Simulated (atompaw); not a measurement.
**A PAW (atompaw) potential for Fr, from input to tests**

Do these settings give a usable potential? It is generated, then checked for scattering, ghosts and hardness.

The numbers are computed with atompaw 4.2.0.5 (LDA (PW92), scalar-relativistic, spin-unpolarised reference atom).

## 1. The atom and the settings

Typed settings, in words:

- element: francium (Fr, Z = 87)
- type: PAW
- frozen core: [Xe] 4f14 5d10 6s2
- valence charge: 7
- reference configuration: 6p6 6d0.5 7s0.5 7p0
- partial waves: 7s (bound): rc 3.00 bohr; 7s channel at 2.75 Ry: rc 3.00 bohr; 6p (bound): rc 3.00 bohr; 7p (bound, empty): rc 3.00 bohr; 6d (bound): rc 3.00 bohr; 6d channel at 1.9 Ry: rc 3.00 bohr; 5f channel at -0.2 Ry: rc 3.00 bohr
- local potential: vpsmatchnc scheme with l = 4 at 0 Ry, radius 2.25 bohr
- core correction: smooth core density matched at 2.10 bohr
- augmentation charge: sinc compensation charge, radius 2.80 bohr; PAW radius 3.00 bohr; waves and projectors: custom polynom vanderbiltortho

## 2. Generating the potential

The input, Fr.input:

```
Fr 87
LDA-PW scalarrelativistic loggrid 2001 logderivrange -3 5 201
7 7 6 4 0 0
7 0 0.5
7 1 0
6 2 0.5
0 0 0
c
c
c
c
c
c
v
c
c
c
c
v
v
c
c
c
v
c
3
3.00 2.80 2.25 2.10
y
2.75
n
n
y
1.9
n
y
-0.2
n
custom polynom vanderbiltortho sinc
4 0 vpsmatchnc
3.00
3.00
3.00
3.00
3.00
3.00
3.00
PWSCFOUT
UPFDX 0.0125d0 UPFXMIN -7.d0 UPFZMESH 87.d0
END
```

On the command line:

```bash
$ atompaw < Fr.input > Fr.log
```

The output, the file Fr (summary file):

```text
 Completed calculations for Fr (AE)

 Exchange-correlation type: LDA, Perdew-Wang correlation

 Radial integration grid is logarithmic 
 r0 =   7.9439872E-05 h =   6.9112689E-03   n =      2001 rmax =   8.0000000E+01

 Scalar relativistic calculation

 AEatom converged in  39 iterations
   nz     =  87.00
   delta  =       2.572588148896E-14

 All Electron Orbital energies:         
  n  l      occupancy      energy
  1  0      2.0000000E+00 -7.4486068E+03
  2  0      2.0000000E+00 -1.3627379E+03
  3  0      2.0000000E+00 -3.3613638E+02
  4  0      2.0000000E+00 -8.1277727E+01
  5  0      2.0000000E+00 -1.6332797E+01
  6  0      2.0000000E+00 -2.1294714E+00
  7  0      5.0000000E-01 -1.8378836E-01
  2  1      6.0000000E+00 -1.1518715E+03
  3  1      6.0000000E+00 -2.7674326E+02
  4  1      6.0000000E+00 -6.1842870E+01
  5  1      6.0000000E+00 -1.0573310E+01
  6  1      6.0000000E+00 -9.2683806E-01
  7  1      0.0000000E+00 -6.2205632E-02
  3  2      1.0000000E+01 -2.2080413E+02
  4  2      1.0000000E+01 -4.0824464E+01
  5  2      1.0000000E+01 -4.2621587E+00
  6  2      5.0000000E-01 -3.7434440E-02
  4  3      1.4000000E+01 -1.7991541E+01

 Total energy
   Total                    :   -48492.11892546895251

 ---
 Completed calculations for Fr (SC)

 Exchange-correlation type: LDA, Perdew-Wang correlation

 Radial integration grid is logarithmic 
 r0 =   7.9439872E-05 h =   6.9112689E-03   n =      2001 rmax =   8.0000000E+01

 Scalar relativistic calculation

 SCatom converged in   4 iterations
   nz     =  87.00
   delta  =       8.864349160063E-14

 Valence Electron Orbital energies:         
  n  l      occupancy      energy
   7  0      5.0000000E-01 -1.8378836E-01
   6  1      6.0000000E+00 -9.2683806E-01
   7  1      0.0000000E+00 -6.2205633E-02
   6  2      5.0000000E-01 -3.7434437E-02

 Total energy
   Total                    :   -48492.11892549257027
   Valence                  :     -845.95337667459228

 PAW parameters: 
       lmax =            3
         rc =    3.0016088881595420     
        irc =         1526
   rc_shape =    2.8011606755910403     
    rc_vloc =    2.2609334223595345     
    rc_core =    2.1099463986248193     
   Vloc: VPS match (norm-conservation) with l= 4;e=   0.0000E+00
   Projector type: polynomial pseudization + Vanderbilt ortho.
   Sinc^2 compensation charge shape zeroed at   2.8012E+00

 Number of basis functions     7
 No.   n  nodes  l      Energy         Cp coeff         Occ
  1    7    6    0   -0.1837884E+00  0.1940586E+02  0.5000000E+00
  2  999    7    0    0.2750000E+01  0.3266558E+00  0.0000000E+00
  3    6    4    1   -0.9268381E+00  0.8050136E+02  0.6000000E+01
  4    7    5    1   -0.6220563E-01  0.1598715E+04  0.0000000E+00
  5    6    3    2   -0.3743444E-01  0.2871360E+03  0.5000000E+00
  6  999    4    2    0.1900000E+01  0.3403462E-01  0.0000000E+00
  7  999    1    3   -0.2000000E+00 -0.1454193E+02  0.0000000E+00

 Eigenvalues of overlap operator (in the basis of projectors):
    1        4.02795420E-03
    2        1.28352511E-01
    3        1.51044971E+00
    4        2.63928799E+01
    5        3.48495936E+02
    6        5.34545795E+02
    7        2.66396460E+03

 Orbital leakage outside PAW augmentation regions
   orb  is_core?  %out_of_sphere
   1 0    T           0.00
   2 0    T           0.00
   3 0    T          -0.00
   4 0    T           0.00
   5 0    T           0.00
   6 0    T           3.19
   7 0    F          92.84
   2 1    T           0.00
   3 1    T          -0.00
   4 1    T          -0.00
   5 1    T           0.00
   6 1    F          16.30
   7 1    F          97.82
   3 2    T           0.00
   4 2    T           0.00
   5 2    T           0.03
   6 2    F          89.50
   4 3    T           0.00

 Summary of PAW energies
   Total valence energy     :   -845.95338089560312
   Smooth energy            :     -3.47168785851030
   One center               :   -842.48169303709278
   Smooth kinetic           :      7.70183691337269
   Vloc energy              :     -8.07587875046084
   Smooth exch-corr         :     -9.36256859406923
   One-center xc            :   -821.51721556846462
```

Run time: 13 s. Hardware: 1 thread, shared host.

All-electron and pseudo partial waves u(r) = r·R(r), from the program's wave files:

| r (bohr) | 7s AE | 7s PS | 7p AE | 7p PS |
| --- | --- | --- | --- | --- |
| 0.115 | 0.0667 | -0.0449 | -0.0387 | 0.0017 |
| 0.231 | -0.0745 | -0.0889 | 0.0372 | 0.0067 |
| 0.346 | -0.0515 | -0.1298 | 0.0429 | 0.0147 |
| 0.462 | 0.0745 | -0.1673 | -0.0208 | 0.0255 |
| 0.577 | 0.1361 | -0.1994 | -0.0709 | 0.0384 |
| 0.692 | 0.1130 | -0.2258 | -0.0828 | 0.0528 |
| 0.808 | 0.0391 | -0.2456 | -0.0628 | 0.0683 |
| 0.923 | -0.0477 | -0.2580 | -0.0255 | 0.0839 |
| 1.038 | -0.1247 | -0.2628 | 0.0173 | 0.0989 |
| 1.154 | -0.1812 | -0.2598 | 0.0581 | 0.1127 |
| 1.269 | -0.2132 | -0.2492 | 0.0920 | 0.1244 |
| 1.385 | -0.2230 | -0.2311 | 0.1179 | 0.1337 |
| 1.500 | -0.2137 | -0.2063 | 0.1351 | 0.1398 |
| 1.615 | -0.1898 | -0.1754 | 0.1444 | 0.1426 |
| 1.731 | -0.1546 | -0.1389 | 0.1467 | 0.1418 |
| 1.846 | -0.1124 | -0.0984 | 0.1430 | 0.1374 |
| 1.962 | -0.0651 | -0.0543 | 0.1344 | 0.1294 |
| 2.077 | -0.0160 | -0.0085 | 0.1220 | 0.1181 |
| 2.192 | 0.0336 | 0.0383 | 0.1066 | 0.1040 |
| 2.308 | 0.0828 | 0.0854 | 0.0887 | 0.0872 |
| 2.423 | 0.1298 | 0.1310 | 0.0692 | 0.0685 |
| 2.538 | 0.1744 | 0.1748 | 0.0487 | 0.0484 |
| 2.654 | 0.2163 | 0.2164 | 0.0273 | 0.0272 |
| 2.769 | 0.2547 | 0.2547 | 0.0056 | 0.0056 |
| 2.885 | 0.2900 | 0.2900 | -0.0162 | -0.0162 |
| 3.000 | 0.3217 | 0.3217 | -0.0377 | -0.0377 |

## 3. Logarithmic derivatives

Taken from the files of the generation run. The phase is arctan(r·u′/u) with u = r·R, unwrapped, with energies in Ry. A pole is an energy at which the radial function vanishes at the test radius. The pseudo phase is shifted by a multiple of π to meet the all-electron one at the reference energy. Levels narrower than the energy grid can be missing from the poles. The last column is the largest difference on the grid between −1 and +1 Ry.

```tsv
channel	radius (bohr)	reference (Ry)	poles AE	poles PS	window around the reference with phases within 0.05 rad (Ry)	largest difference near zero (rad)
s	3.00	-0.18	-1.92, 3.93	-2.02, 3.91	above -1.9	0.008
p	3.00	-0.06	-0.33	-0.33	the whole range	0.000
d	3.00	-0.04	1.85	1.85, 3.87	below 3.4	0.001
f	3.00	-0.20	1.11	2.23	below 0.2	0.799
```

Phases (rad) along the scan:

| E (Ry) | f AE | f PS | s AE | s PS |
| --- | --- | --- | --- | --- |
| -3.00 | 1.391 | 1.394 | 1.276 | 1.245 |
| -2.52 | 1.377 | 1.380 | 1.042 | 0.693 |
| -2.04 | 1.360 | 1.362 | -1.463 | -1.561 |
| -1.56 | 1.335 | 1.337 | -1.702 | -1.713 |
| -1.08 | 1.300 | 1.301 | -1.784 | -1.787 |
| -0.60 | 1.241 | 1.240 | -1.864 | -1.864 |
| -0.12 | 1.112 | 1.118 | -1.982 | -1.982 |
| 0.36 | 0.507 | 0.715 | -2.233 | -2.235 |
| 0.84 | -1.343 | -0.738 | -2.977 | -2.985 |
| 1.32 | -1.670 | -1.338 | -4.006 | -4.011 |
| 1.80 | -1.854 | -1.500 | -4.382 | -4.383 |
| 2.28 | -2.184 | -1.577 | -4.530 | -4.530 |
| 2.76 | -3.375 | -1.626 | -4.609 | -4.609 |
| 3.24 | -4.274 | -1.665 | -4.660 | -4.660 |
| 3.72 | -4.507 | -1.701 | -4.698 | -4.699 |
| 4.20 | -4.608 | -1.739 | -4.730 | -4.732 |
| 4.68 | -4.669 | -1.784 | -4.759 | -4.764 |

## 4. Cutoff and ghost test in a Bessel basis

A separate test, outside the generator: the pseudo-atom's Hamiltonian at the reference potential is diagonalised in spherical Bessel functions j_l(qr) that vanish at 20 bohr, with q² up to the cutoff.

All-electron valence levels (Ry): 7s -0.1838, 6p -0.9268, 7p -0.0622, 6d -0.0374. The lowest levels of each channel (Ry) by cutoff; the last column sums, over occupied levels, occupation times the distance from the level at 400 Ry. A positive value at high cutoff is not a bound level.

| cutoff (Ry) | s #1 | s #2 | s #3 | p #1 | p #2 | d #1 | f #1 | Σ f·Δε (mRy) |
| --- | --- | --- | --- | --- | --- | --- | --- | --- |
| 8 | -2.2493 | -0.1837 | -0.0098 | -0.9265 | -0.0613 | -0.0367 | 0.0599 | 2.0 |
| 10 | -2.2497 | -0.1838 | -0.0098 | -0.9266 | -0.0613 | -0.0367 | 0.0599 | 1.5 |
| 12 | -2.2501 | -0.1838 | -0.0098 | -0.9267 | -0.0613 | -0.0367 | 0.0599 | 0.9 |
| 15 | -2.2509 | -0.1838 | -0.0098 | -0.9268 | -0.0613 | -0.0367 | 0.0599 | 0.1 |
| 18 | -2.2557 | -0.1838 | -0.0827 | -0.9268 | -0.0613 | -0.0367 | 0.0599 | 0.1 |
| 400 | -8.1555 | -2.2465 | -0.1838 | -0.9268 | -0.0613 | -0.0367 | -0.1475 | 0.0 |

The sum stays within 10 mRy from 8 Ry and within 1 mRy from 12 Ry. The sum leaves out empty levels, which can need more. Ghost test: ghost states, bound below the all-electron valence or empty levels of the same l: s at -111.0 eV, s at -30.6 eV, f at -2.01 eV.

## 5. What came out

```
                                                quantity                                           value
               cutoffs for 10 and 1 mRy, occupied levels                                  8 Ry and 12 Ry
                                            bound ghosts  s at -110.96 eV, s at -30.57 eV, f at -2.01 eV
largest phase difference near zero energy, channels read                                       0.799 rad
         lowest eigenvalue of the overlap (Bessel basis)                                       0.304 (s)
        share of valence orbitals outside the PAW sphere              7s 93 %, 6p 16 %, 7p 98 %, 6d 90 %
                                                UPF file                                         written
```

What this shows: A bound ghost (s, f) makes it unfit for use: electrons can fall into a state that the atom doesn't have. Close by lies the frozen 6s level (-29.0 eV). The potential is soft on the atom at that tolerance: the looser tolerance needs 8 Ry. The slowest occupied level is 6p: taken alone it needs 8 Ry to come within 1 mRy, against 6 Ry or less for 7s. Near zero energy the largest phase difference among the channels read is 0.80 rad, in the f channel. These are tests on the free atom; a crystal test is still owed.
